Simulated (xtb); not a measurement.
**GFN2-xTB run of C3H9InO (InH2(OiPr))**

Aim: a structure relaxation of C3H9InO (InH2(OiPr)). 

The results are computed with xtb 6.7.1.

5 further runs of the same task are left out: 5 set aside as unsound or not needed.

## (1) The system as given

C3H9InO: 14 atoms, total charge 0, spin state singlet. SMILES: `[H][In]([H])[O]C(C)C`. All atoms were displaced at random from a relaxed shape. The run starts from this shape.

Bond lengths: In1–O4 1.889 Å, O4–C5 1.409 Å, C5–C6 1.429 Å, C5–C7 1.600 Å, In1–H2 1.742 Å, In1–H3 1.804 Å, C5–H8 1.135 Å, C6–H9 1.078 Å, C6–H10 1.091 Å, C6–H11 1.140 Å, C7–H12 1.020 Å, C7–H13 1.113 Å, C7–H14 1.088 Å. Some angles: In1–O4–C5 119.2°, O4–C5–C6 116.8°, O4–C5–C7 111.1°, C6–C5–C7 108.9°, H2–In1–O4 133.1°, H3–In1–O4 107.1°, O4–C5–H8 106.5°, C6–C5–H8 110.4°, C7–C5–H8 102.2°, C5–C6–H9 114.7°.

## (2) A geometry optimisation at GFN2-xTB

Input file geom.xyz:

```xyz
14

In     0.69278000     1.92464000    -0.97420000
H      1.47916000     2.52849000     0.45865000
H      0.76664000     2.87701000    -2.50429000
O     -0.21796000     0.31628000    -1.36486000
C     -0.45945000    -0.60705000    -0.32808000
C     -1.18567000    -0.12675000     0.80472000
C      0.90374000    -1.27612000     0.17572000
H     -0.99935000    -1.48680000    -0.79974000
H     -0.69556000     0.66012000     1.35400000
H     -1.51141000    -0.92838000     1.46912000
H     -2.18689000     0.25529000     0.41490000
H      1.41211000    -1.61846000    -0.64022000
H      1.42607000    -0.47290000     0.74144000
H      0.74851000    -2.07644000     0.89594000
```

Command:

```
$ xtb geom.xyz --opt extreme | tee run.log
```

Standard output:

```text
* xtb version 6.7.1
[...]
          :  # basis functions                  35          :
[...]
          :  # electrons                        30          :
[...]
          :  Hamiltonian                  GFN2-xTB          :
[...]
          :  net charge                          0          :
          :  unpaired electrons                  0          :
[...]
   *** convergence criteria satisfied after 11 iterations ***
[...]
   *** GEOMETRY OPTIMIZATION CONVERGED AFTER 13 ITERATIONS ***
[...]
   *** convergence criteria satisfied after 3 iterations ***
[...]
         ::                     SUMMARY                     ::
         :::::::::::::::::::::::::::::::::::::::::::::::::::::
         :: total energy             -16.279807353463 Eh    ::
         :: gradient norm              0.000036865584 Eh/a0 ::
         :: HOMO-LUMO gap              3.942847346057 eV    ::
         ::.................................................::
         :: SCC energy               -16.440596677532 Eh    ::
         :: -> isotropic ES            0.039297315395 Eh    ::
         :: -> anisotropic ES          0.004706890093 Eh    ::
         :: -> anisotropic XC          0.004715806728 Eh    ::
         :: -> dispersion             -0.008084588841 Eh    ::
         :: repulsion energy           0.160789324069 Eh    ::
         :: add. restraining           0.000000000000 Eh    ::
         :: total charge               0.000000000000 e     ::
         :::::::::::::::::::::::::::::::::::::::::::::::::::::
[...]
        15        2.0000           -0.3996025             -10.8737 (HOMO)
        16                         -0.2547055              -6.9309 (LUMO)
[...]
     #   Z          covCN         q      C6AA      α(0)
     1  49 In       2.671     0.235   273.025    31.236
     2   1 H        0.903    -0.056     4.243     3.223
     3   1 H        0.907    -0.024     3.505     2.929
     4   8 O        1.603    -0.400    20.872     6.166
     5   6 C        3.831     0.129    18.462     6.114
     6   6 C        3.753    -0.113    22.729     6.798
     7   6 C        3.753    -0.113    22.729     6.798
     8   1 H        0.923     0.034     2.536     2.491
     9   1 H        0.924     0.058     2.224     2.332
    10   1 H        0.925     0.045     2.382     2.413
    11   1 H        0.925     0.051     2.307     2.375
    12   1 H        0.925     0.051     2.307     2.375
    13   1 H        0.924     0.058     2.224     2.332
    14   1 H        0.925     0.045     2.381     2.413
[...]
     #   Z sym  total        # sym  WBO       # sym  WBO       # sym  WBO
 ---------------------------------------------------------------------------
     1  49 In   2.651 --     4 O    0.990     3 H    0.721     2 H    0.714
     2   1 H    0.997 --     1 In   0.714     3 H    0.174
     3   1 H    0.999 --     1 In   0.721     2 H    0.174
     4   8 O    2.240 --     5 C    0.994     1 In   0.990
     5   6 C    3.964 --     6 C    0.997     7 C    0.997     4 O    0.994
                             8 H    0.952
     6   6 C    3.997 --     5 C    0.997    10 H    0.984    11 H    0.976
                             9 H    0.952
     7   6 C    3.997 --     5 C    0.997    14 H    0.984    12 H    0.976
                            13 H    0.952
     8   1 H    0.999 --     5 C    0.952
     9   1 H    0.997 --     6 C    0.952
    10   1 H    0.998 --     6 C    0.984
[...]
molecular dipole:
                 x           y           z       tot (Debye)
 q only:        0.158      -0.068       0.651
   full:        0.177      -0.041       0.668       1.759
molecular quadrupole (traceless):
[...]
          | TOTAL ENERGY              -16.279807353463 Eh   |
          | GRADIENT NORM               0.000036865584 Eh/α |
          | HOMO-LUMO GAP               3.942847346057 eV   |
           -------------------------------------------------
[...]
```

Standard error:

```text
normal termination of xtb
```

It also wrote xtbopt.xyz:

```text
14
 energy: -16.279807353463 gnorm: 0.000036865584 xtb: 6.7.1
In           0.74975820079932        1.98937310319921       -1.01762733459257
H            1.46967065562880        2.54129703313214        0.43804138507937
H            0.76504000221169        2.85444875986881       -2.47408774419655
O           -0.20997622542769        0.30265264666684       -1.30210298407641
C           -0.43437772469203       -0.68337094153722       -0.33554365566947
C           -1.26985754956413       -0.13981018609952        0.82416201717958
C            0.88427897832490       -1.25692614531867        0.18467653043964
H           -0.99929476601299       -1.48616290925167       -0.83587119088438
H           -0.69992256181144        0.64343756514659        1.33539392462957
H           -1.51418177628416       -0.93026771086096        1.53021878800579
H           -2.19181563493898        0.29249675736345        0.43693923385082
H            1.48145073186557       -1.61413999142942       -0.65355459762104
H            1.43717128915332       -0.46408515422267        0.69977839942827
H            0.70477638074779       -2.08001282665691        0.87267722842740
```

Run time: 0.28 s. Hardware: 1 thread of Intel Xeon at 2.70GHz, shared host.

Step by step:

```csv
step,energy from the first frame kept (eV)
0,0.0000
1,-0.4828
2,-0.5596
3,-0.5636
4,-0.5644
5,-0.5645
6,-0.5646
7,-0.5646
8,-0.5646
9,-0.5646
10,-0.5646
11,-0.5646
12,-0.5646
```

After the run. Bond lengths: In1–O4 1.961 Å, O4–C5 1.399 Å, C5–C6 1.529 Å, C5–C7 1.529 Å, In1–H2 1.715 Å, In1–H3 1.694 Å, C5–H8 1.102 Å, C6–H9 1.095 Å, C6–H10 1.088 Å, C6–H11 1.089 Å, C7–H12 1.089 Å, C7–H13 1.095 Å, C7–H14 1.088 Å. Some angles: In1–O4–C5 125.8°, O4–C5–C6 111.2°, O4–C5–C7 111.2°, C6–C5–C7 110.3°, H2–In1–O4 127.2°, H3–In1–O4 108.6°, O4–C5–H8 106.4°, C6–C5–H8 108.9°, C7–C5–H8 108.9°, C5–C6–H9 108.9°.

## (3) Results

Level: GFN2-xTB.

| quantity | value |
| --- | --- |
| total energy at the end | -16.27981 Eh |
| dipole moment | 1.76 D |
| HOMO energy | -10.87 eV |
| LUMO energy | -6.93 eV |
| HOMO–LUMO gap | 3.94 eV |
| dispersion energy | -21.23 kJ/mol |
| mean polarisability (D4 model) | 80.0 bohr³ |

What this shows: At the final geometry: Bond lengths: In1–O4 1.961 Å, O4–C5 1.399 Å, C5–C6 1.529 Å, C5–C7 1.529 Å, In1–H2 1.715 Å, In1–H3 1.694 Å, C5–H8 1.102 Å, C6–H9 1.095 Å, C6–H10 1.088 Å, C6–H11 1.089 Å, C7–H12 1.089 Å, C7–H13 1.095 Å, C7–H14 1.088 Å. Some angles: In1–O4–C5 125.8°, O4–C5–C6 111.2°, O4–C5–C7 111.2°, C6–C5–C7 110.3°, H2–In1–O4 127.2°, H3–In1–O4 108.6°, O4–C5–H8 106.4°, C6–C5–H8 108.9°, C7–C5–H8 108.9°, C5–C6–H9 108.9°. The optimisation took 13 steps and changed the energy by -0.565 eV. Mulliken charges run from -0.40 on O4 to +0.23 on In1.
